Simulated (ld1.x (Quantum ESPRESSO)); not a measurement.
# Pseudopotential generation for thulium: TM, LDA (PW92)

Task: generate the file, and judge it by its errors in other configurations, its logarithmic derivatives, its ghosts and its cutoff.

Method: ld1.x (Quantum ESPRESSO) 7.5, LDA (PW92), scalar-relativistic.

**1. The atom and the settings**

The settings as typed:

```
element                        : thulium (Tm, Z = 69)
type                           : norm-conserving Troullier–Martins (Kleinman–Bylander form)
frozen core                    : [Kr] 4d10
valence charge                 : 23
reference configuration        : 4f13 5s2 5p6 5d0 6s2 6p0
partial waves                  : 5s (bound): rc 1.80 bohr; 5p (bound): rc 2.40 bohr; 5d (bound, empty): rc 3.15 bohr; 4f (bound): rc 1.30 bohr
occupied shells without a wave : 6s
local potential                : all-electron potential smoothed inside 3.05 bohr (lloc = -1)
core correction                : not asked for
```

**2. Generating the potential**

File Tm.in:

```
 &input
   title='Tm', zed=69., rel=1, dft='PW', iswitch=3,
   config='[Xe] 4f13 5d0 6s2 6p0',
   nld=4, rlderiv=3.40, eminld=-6.0, emaxld=5.0, deld=0.02
 /
 &inputp
   pseudotype=2, tm=.true., lloc=-1, rcloc=3.05,
   nlcc=.false.,
   file_pseudopw='Tm.UPF', file_wfcaegen='ae.wfc', file_wfcncgen='nc.wfc', file_beta='beta', file_chi='chi'
 /
4
5S  1  0   2.00   0.00  1.80  1.80  0.0
5P  2  1   6.00   0.00  2.40  2.40  0.0
5D  3  2   0.00   0.00  3.15  3.15  0.0
4F  4  3  13.00   0.00  1.30  1.30  0.0
 &test
   configts(1)='4f13 5s2 5p6 5d0 6s2 6p0'
 /
```

The run is started by

```console
ld1.x < Tm.in > Tm.out
```

What the program wrote to Tm.out (without the banner and most projector matrices):

```text
     Program LD1 v.7.5
     --------------------------- All-electron run ----------------------------

     Tm
     scalar relativistic calculation

     atomic number is 69.00
     dft =PW   lsd =0 sic =0 latt =0  beta=0.20 tr2=1.0E-14
     Exchange-correlation= PW
                           (   1   4   0   0   0   0   0)
     mesh =1269 r(mesh) = 101.07810 a.u. xmin = -7.00 dx = 0.01250
     1 Ry =  13.60569312 eV, c = 137.03599908

     n l     nl                  e(Ry)          e(Ha)          e(eV)
     1 0     1S 1( 2.00)     -4353.9933     -2176.9967    -59239.0971
     2 0     2S 1( 2.00)      -734.6674      -367.3337     -9995.6592
     2 1     2P 1( 6.00)      -648.9068      -324.4534     -8828.8264
     3 0     3S 1( 2.00)      -165.0719       -82.5359     -2245.9173
     3 1     3P 1( 6.00)      -139.1066       -69.5533     -1892.6411
     4 0     4S 1( 2.00)       -32.4726       -16.2363      -441.8127
     4 1     4P 1( 6.00)       -23.9364       -11.9682      -325.6707
     3 2     3D 1(10.00)      -106.9950       -53.4975     -1455.7415
     5 0     5S 1( 2.00)        -3.9355        -1.9678       -53.5457
     5 1     5P 1( 6.00)        -1.9886        -0.9943       -27.0556
     4 2     4D 1(10.00)       -12.6018        -6.3009      -171.4562
     4 3     4F 1(13.00)        -0.2438        -0.1219        -3.3170
     5 2     5D 1( 0.00)        -0.0699        -0.0350        -0.9514
     6 0     6S 1( 2.00)        -0.2963        -0.1482        -4.0317
     6 1     6P 1( 0.00)        -0.0859        -0.0430        -1.1687

     final scf error:  7.2E-15 reached in  37 iterations

     Etot =  -27118.051474 Ry,  -13559.025737 Ha, -368959.886455 eV

     Ekin =   29472.253409 Ry,   14736.126704 Ha,  400990.435523 eV
     Encl =  -66672.366827 Ry,  -33336.183413 Ha, -907123.762831 eV
     Eh   =   10635.442564 Ry,    5317.721282 Ha,  144702.567746 eV
     Exc  =    -553.380620 Ry,    -276.690310 Ha,   -7529.126894 eV

     normalization and overlap integrals

     s(1S/1S) =  1.000000  <r> =   0.0200  <r2> =    0.0005  r(max) =   0.0126
     s(2S/2S) =  1.000000  <r> =   0.0849  <r2> =    0.0085  r(max) =   0.0718
     s(2P/2P) =  1.000000  <r> =   0.0754  <r2> =    0.0069  r(max) =   0.0588
     s(3S/3S) =  1.000000  <r> =   0.2212  <r2> =    0.0559  r(max) =   0.2026
     s(3P/3P) =  1.000000  <r> =   0.2205  <r2> =    0.0563  r(max) =   0.2001
     s(4S/4S) =  1.000000  <r> =   0.4981  <r2> =    0.2802  r(max) =   0.4623
     s(4P/4P) =  1.000000  <r> =   0.5287  <r2> =    0.3183  r(max) =   0.4860
     s(3D/3D) =  1.000000  <r> =   0.1999  <r2> =    0.0469  r(max) =   0.1638
     s(5S/5S) =  1.000000  <r> =   1.2297  <r2> =    1.7063  r(max) =   1.0952
     s(5P/5P) =  1.000000  <r> =   1.4750  <r2> =    2.4886  r(max) =   1.2566
     s(4D/4D) =  1.000000  <r> =   0.5719  <r2> =    0.3800  r(max) =   0.4983
     s(4F/4F) =  1.000000  <r> =   0.8109  <r2> =    0.9281  r(max) =   0.4921
     s(5D/5D) =  1.000000  <r> =   3.6113  <r2> =   17.1359  r(max) =   2.1242
     s(6S/6S) =  1.000000  <r> =   3.9164  <r2> =   17.5330  r(max) =   3.2492
     s(6P/6P) =  1.000000  <r> =   5.7471  <r2> =   38.2656  r(max) =   4.6688

     ------------------------ End of All-electron run ------------------------

     --------------------- Generating NC pseudopotential ---------------------

      Generating local potential from pseudized AE potential:
      Matching radius rcloc =   3.0500

      Local pseudo, rcloc= 3.052 Estimated cut-off energy=     2.61 Ry

      Wfc   5S  rcut= 1.806  Using Troullier-Martins method

      Wfc   5P  rcut= 2.377  Using Troullier-Martins method

      Wfc   5D  rcut= 3.130  Using Troullier-Martins method

      Wfc   4F  rcut= 1.305  Using Troullier-Martins method

     ------------------- End of pseudopotential generation -------------------

     [... the all-electron block is printed once more ...]


     Computing logarithmic derivative in   3.39452

       Warning: n=1, l=0 expected 0 nodes, found 1
       Setting wfc to zero for this iteration
       (This warning will only be printed once per wavefunction)

       Warning: n=4, l=3 expected 0 nodes, found 1
       Setting wfc to zero for this iteration
       (This warning will only be printed once per wavefunction)

     Computing logarithmic derivative in   3.39452
     Computing the partial wave expansion
     R is outside the sphere for l=    0 j= 0.00
     R is outside the sphere for l=    1 j= 0.00
     R is outside the sphere for l=    2 j= 0.00
     R is outside the sphere for l=    3 j= 0.00

     ---------------------- Testing the pseudopotential ----------------------

     Tm
     scalar relativistic calculation

     atomic number is 69.00   valence charge is 23.00
     dft =PW   lsd =0 sic =0 latt =0  beta=0.20 tr2=1.0E-14
     mesh =1269 r(mesh) = 101.07810 xmin = -7.00 dx = 0.01250

     n l     nl             e AE (Ry)        e PS (Ry)    De AE-PS (Ry)
     4 3     4F   1(13.00)       -0.24379       -0.24379       -0.00000
     1 0     5S   1( 2.00)       -3.93554       -3.93554        0.00000
     2 1     5P   1( 6.00)       -1.98855       -1.98855        0.00000
     3 2     5D   1( 0.00)       -0.06993       -0.06993       -0.00000
     2 0     6S   1( 2.00)       -0.29632       -0.27706       -0.01926  !
     3 1     6P   1( 0.00)       -0.08590       -0.08136       -0.00454

     eps = 8.5E-15  iter = 20

     Etot =  -27118.051474 Ry,  -13559.025737 Ha, -368959.886455 eV
     Etotps =  -420.559490 Ry,    -210.279745 Ha,   -5722.003357 eV

     Ekin =     448.765860 Ry,     224.382930 Ha,    6105.770574 eV
     Encl =    -832.473166 Ry,    -416.236583 Ha,  -11326.374427 eV
     Ehrt =     409.281287 Ry,     204.640643 Ha,    5568.555588 eV
     Ecxc =     -38.786242 Ry,     -19.393121 Ha,    -527.713701 eV
     Epseu=    -407.347229 Ry,    -203.673614 Ha,   -5542.241392 eV

     ---------------------- End of pseudopotential test ----------------------
```

Wall time 5.8 s (1 thread of Neoverse-V1, shared host). (Generation and the later configuration tests together.)

All-electron and pseudo partial waves u(r) = r·R(r), from the program's wave files:

```tsv
r (bohr)	5s AE	5s PS
0.158	0.3811	0.1565
0.315	-0.3823	0.3143
0.473	-0.4462	0.4771
0.630	0.1659	0.6406
0.788	0.7129	0.7962
0.945	0.9954	0.9188
1.102	1.0632	0.9800
1.260	1.0016	0.9602
1.418	0.8782	0.8674
1.575	0.7372	0.7361
1.732	0.6006	0.6006
1.890	0.4784	0.4784
2.047	0.3757	0.3757
2.205	0.2913	0.2913
2.362	0.2242	0.2242
2.520	0.1711	0.1711
2.678	0.1299	0.1299
2.835	0.0983	0.0983
2.992	0.0742	0.0742
3.150	0.0557	0.0557
3.308	0.0417	0.0417
3.465	0.0312	0.0312
3.622	0.0233	0.0233
3.780	0.0174	0.0174
3.938	0.0129	0.0129
4.095	0.0096	0.0096
```

[end of part 1 of 2]
